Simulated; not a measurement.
**InH3: what a guessed cell relaxes into**

Aim: relax a trial structure of InH3 and see where it ends.

Program: an electronic-structure code. Level of theory: DFT PBE, scalar-relativistic, plane waves, PAW. These are calculated values, not measurements.

2 further runs of the same task are left out: 1 that didn't finish, 1 set aside as unsound or not needed.

**1. The system as given**

It takes space group P6/mmm (No. 191, hexagonal). The conventional cell has a = 5.135 Å, b = 5.135 Å, c = 14.000 Å, α = 90.00°, β = 90.00°, γ = 120.00°. Around In (site symmetry 6/mmm) lie 6 H at 2.57 Å. Around H (site symmetry mmm) lie 4 H at 2.57 Å and 2 In at 2.57 Å.

As a file:

```cif
data_structure
_symmetry_space_group_name_H-M 'P6/mmm'
_symmetry_Int_Tables_number 191
_cell_length_a 5.1348
_cell_length_b 5.1348
_cell_length_c 14.0000
_cell_angle_alpha 90.000
_cell_angle_beta 90.000
_cell_angle_gamma 120.000
_cell_volume 319.68
loop_
_atom_site_label
_atom_site_type_symbol
_atom_site_symmetry_multiplicity
_atom_site_Wyckoff_symbol
_atom_site_fract_x
_atom_site_fract_y
_atom_site_fract_z
_atom_site_occupancy
In1 In 1 b 0.00000 0.00000 0.50000 1
H1 H 3 g 0.50000 0.00000 0.50000 1
```

A structure generator made this guess: random sheet by layer group and Wyckoff sites. Lengths come from tabulated atomic sizes and are only a guess.

It is a sheet, periodic along a and b, with vacuum along c; volumes and pressures of the box carry no meaning, and space groups named for it are those of the box.

**2. Probe: one point on a coarse mesh**

File input.yaml:

```yaml
crystal:
  lattice:
    - [5.134841, 0.0, 0.0]
    - [-2.567421, 4.446903, 0.0]
    - [0.0, 0.0, 14.0]
  atoms:
    - { symbol: In, position: [0.0, 0.0, 0.5] }
    - { symbol: H, position: [0.5, 0.0, 0.5] }
    - { symbol: H, position: [0.0, 0.5, 0.5] }
    - { symbol: H, position: [0.5, 0.5, 0.5] }
  periodic: [true, true, false]
basis:
  ecutwfc: 420
kpoints:
  mp_grid: { grid: [6, 6, 1] }
hamiltonian:
  xc: pbe
scf:
  occupations: { method: gaussian, width: 0.1 }
  lower_state_search: "off"
output:
  forces: true
  stress: true
  eigenvalues: true
```

Run with:

```
$ dft run input.yaml --threads 1 --pin off --max-ram 2048MiB --backend cpu --events-out ev --progress --plain --runs-dir out
```

Further runs follow: coarse relaxation; final relaxation.

**Question.** What will these runs give? Wanted: relaxed cell; area; thickness between outermost nuclei; energy over the elements; gap on the mesh.

As calculated:

| quantity | value |
| --- | --- |
| symmetry at the end (tolerance 0.05 Å) | layer group p6/mmm (No. 80) |
| relaxed cell | a = 4.044 Å, b = 4.044 Å, γ = 120.0° |
| area | 3.54 Å²/atom |
| thickness between outermost nuclei | 0.00 Å |
| energy over the elements (uncorrected; H, N, O, F and Cl as molecules) | +0.81 eV/atom |
| gap on the mesh | none (metal) |

**Reading.** The layer group p6/mmm (No. 80) is kept, and the area per atom shrinks by 38.0 % from the first guess. With a positive formation energy it can't be a ground state. No finished test with a distortion of lower symmetry is shown, so the end may be a saddle point.

Wall time of the runs with 4 atoms in the input, where recorded: PBE single point, 3.7 s; PBE cell relaxation (2 runs), 21 to 33 s each. They ran on one thread of Arm Neoverse V1. The times give a sense of scale, and aren't a controlled comparison. The hosts were shared, so the times are rough. The program was a development build.
